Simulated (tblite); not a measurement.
**doublet GaAlBSiH5S+: a first try and a second**

Wanted: a single-point energy of doublet GaAlBSiH5S+, IPEA1-xTB.

Program for the calculation: tblite 0.8.0.

### Step 1. The structure to begin with

GaAlBSiH5S+ has 10 atoms, charge +1, and is taken as a doublet. SMILES of the parent species: `[SiH3][Ga]1[BH][AlH][S]1`. The shape comes from GFN2-xTB, which is rough for such elements, and wasn't checked as a minimum. That shape belongs to the parent species and isn't relaxed for this state.

Bond lengths: Si1–Ga2 2.453 Å, Ga2–B3 2.116 Å, B3–Al4 2.026 Å, Ga2–S5 2.359 Å, Al4–S5 2.202 Å, Si1–H6 1.478 Å, Si1–H7 1.478 Å, Si1–H8 1.482 Å, B3–H9 1.188 Å, Al4–H10 1.554 Å. Some angles: Si1–Ga2–B3 171.6°, Si1–Ga2–S5 107.0°, B3–Ga2–S5 79.9°, Ga2–B3–Al4 95.5°, B3–Al4–S5 85.8°, Ga2–S5–Al4 84.5°, Ga2–Si1–H6 111.5°, Ga2–Si1–H7 111.7°, Ga2–Si1–H8 111.4°, Ga2–B3–H9 110.6°.

### Step 2. First attempt

Input file calc.py:

```python
import json
import numpy as np
from ase import Atoms
from tblite.ase import TBLite
from ase.units import kJ, mol as mol_
from ase.units import Debye

mol = Atoms(
    symbols=["Si", "Ga", "B", "Al", "S", "H", "H", "H", "H", "H"],
    positions=[
        [-2.302030, -0.756700, -0.567110],
        [-0.030150, -0.459640, 0.308620],
        [1.833110, -0.370840, 1.307260],
        [2.704890, 0.891600, -0.016440],
        [0.679400, 1.696560, -0.333200],
        [-3.251060, 0.191260, 0.053150],
        [-2.353000, -0.567730, -2.031790],
        [-2.813560, -2.119960, -0.291340],
        [1.686830, -0.024740, 2.434500],
        [3.845570, 1.520190, -0.863660],
    ],
)
start = mol.get_positions()

mol.calc = TBLite(
    method="IPEA1-xTB",
    charge=1,
    multiplicity=2,
    max_iterations=50,
    solvation=("gbsa", "etoh"),
)
print(f"Potential energy: {mol.get_potential_energy() / (kJ / mol_):.6f} kJ/mol")
print(f"Dipole: {np.linalg.norm(mol.get_dipole_moment()) / Debye:.4f} D")
print("Charges:", np.round(mol.get_charges(), 4))
json.dump(dict(energy=mol.get_potential_energy(), forces=mol.get_forces().tolist(), dipole=mol.get_dipole_moment().tolist(), charges=mol.get_charges().tolist(),
               symbols=mol.get_chemical_symbols(), start=start.tolist(), final=mol.positions.tolist()), open("results.json", "w"))
```

The run is started by

```sh
$ python calc.py
```

Log:

```text
tblite.exceptions.TBLiteRuntimeError: String value for epsilon was not found among database of solvents

The above exception was the direct cause of the following exception:

ase.calculators.calculator.InputError: String value for epsilon was not found among database of solvents
```

Run time: 0.1 s. Hardware: 1 thread of Intel Xeon 6975P-C (Granite Rapids), shared host.

### Step 3. Diagnosis

The input was rejected.

The telling line is `ase.calculators.calculator.InputError: String value for epsilon was not found among database of solvents`. What is wrong: the input names a solvent that the program doesn't know. Among its listed settings the sound run differs in this, and the input shows the rest: solvent model none in place of GBSA.

### Step 4. Second attempt

Input file run.py:

```python
import json
import numpy as np
from ase import Atoms
from tblite.ase import TBLite
from ase.units import kJ, mol as mol_
from ase.units import Debye

atoms = Atoms(
    symbols=["Si", "Ga", "B", "Al", "S", "H", "H", "H", "H", "H"],
    positions=[
        [-2.302030, -0.756700, -0.567110],
        [-0.030150, -0.459640, 0.308620],
        [1.833110, -0.370840, 1.307260],
        [2.704890, 0.891600, -0.016440],
        [0.679400, 1.696560, -0.333200],
        [-3.251060, 0.191260, 0.053150],
        [-2.353000, -0.567730, -2.031790],
        [-2.813560, -2.119960, -0.291340],
        [1.686830, -0.024740, 2.434500],
        [3.845570, 1.520190, -0.863660],
    ],
)
start = atoms.get_positions()

atoms.calc = TBLite(method="IPEA1-xTB", charge=1, multiplicity=2)
print(f"E: {atoms.get_potential_energy() / (kJ / mol_):.6f} kJ/mol")
print(f"Dipole: {np.linalg.norm(atoms.get_dipole_moment()) / Debye:.4f} D")
for a, q in zip(atoms, atoms.get_charges()):
    print(f"{a.symbol}{a.index + 1} {q:+.4f}")
json.dump(dict(energy=atoms.get_potential_energy(), forces=atoms.get_forces().tolist(), dipole=atoms.get_dipole_moment().tolist(), charges=atoms.get_charges().tolist(),
               symbols=atoms.get_chemical_symbols(), start=start.tolist(), final=atoms.positions.tolist()), open("results.json", "w"))
```

The run is started by

```sh
$ python run.py
```

Log:

```text
------------------------------------------------------------
  cycle        total energy    energy error   density error
------------------------------------------------------------
      1     -12.19929542748  -1.2300051E+01   4.1446087E-01
      2     -12.17329410947   2.6001318E-02   3.2129074E-01
      3     -12.28489734657  -1.1160324E-01   1.8414196E-01
      4     -12.32465095511  -3.9753609E-02   6.1485871E-02
      5     -12.33178303028  -7.1320752E-03   2.7063410E-02
      6     -12.33423247587  -2.4494456E-03   7.2649445E-03
      7     -12.33426824971  -3.5773844E-05   4.0806116E-03
      8     -12.33428944288  -2.1193166E-05   1.4950773E-03
      9     -12.33429440953  -4.9666481E-06   2.2115211E-04
     10     -12.33429449462  -8.5090116E-08   1.7109085E-04
     11     -12.33429453049  -3.5867661E-08   1.2416656E-04
     12     -12.33429457602  -4.5534032E-08   7.2539068E-06
------------------------------------------------------------

 total:                                   0.007 sec
E: -32383.685954 kJ/mol
Dipole: 3.9141 D
Si1 +0.3695
Ga2 +0.2379
B3 -0.0228
Al4 +0.4007
S5 -0.1313
H6 +0.0261
H7 +0.0255
H8 +0.0167
H9 +0.0459
H10 +0.0318
```

Run time: 0.12 s. Hardware: 1 thread of Intel Xeon 6975P-C (Granite Rapids), shared host.

### Step 5. What came out

Level: IPEA1-xTB.

| quantity | value |
| --- | --- |
| total energy | -12.33429 Eh |
| largest force on an atom | 1.513 eV/Å |
